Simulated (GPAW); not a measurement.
Crystal: CuN.

```xyz
2
Lattice="2.5166 0.0000 0.0000 0.0000 2.5166 0.0000 0.0000 0.0000 2.5166" Properties=species:S:1:pos:R:3 pbc="T T T"
Cu    0.0000    0.0000    0.0000
N     1.2583    1.2583    1.2583
```

The cell comes from a database or a generator and needn't be the stable form of this composition.

Alike in all runs: program GPAW 26.7.0; functional PBEsol; potentials or basis PAW data sets generated in the run's folder for this functional; cutoff 800 eV; basis pw; k mesh 7 × 7 × 7; occupations gaussian, width 0.05 eV; hubbard terms Cu d U = 7 eV.

Starts and where they ended:

```tsv
start	free energy over the lowest (meV/atom)	net moment (μB)	site or absolute moments (μB)	gap
collinear spin, random start of up to 0.42 μB	0.0	0.00	-	none (metal or under the smearing width)
collinear spin, zero start	0.0	0.00	-	none (metal or under the smearing width)
collinear spin, ferromagnetic start of up to 1 μB; fixed moment 1	115.3	1.00	Cu +0.29; N +0.32	-
```

Runs with fixed or held moments lie higher by the price of the constraint. A still lower state may exist.

Caveats: the cell is far from rest, so the order of the states can change on relaxing; the total moment is fixed, so each spin has its own Fermi level (some runs); a cell with one magnetic atom can't hold antiferromagnetic order, which such compounds often take (some runs).

Run times: 3 timed runs behind this (PBEsol+U single point; inputs of 2 atoms) needed 11 to 14 s of wall time each, on one thread of Intel Xeon 6975P-C (Granite Rapids). The hosts were shared, so the times are rough.
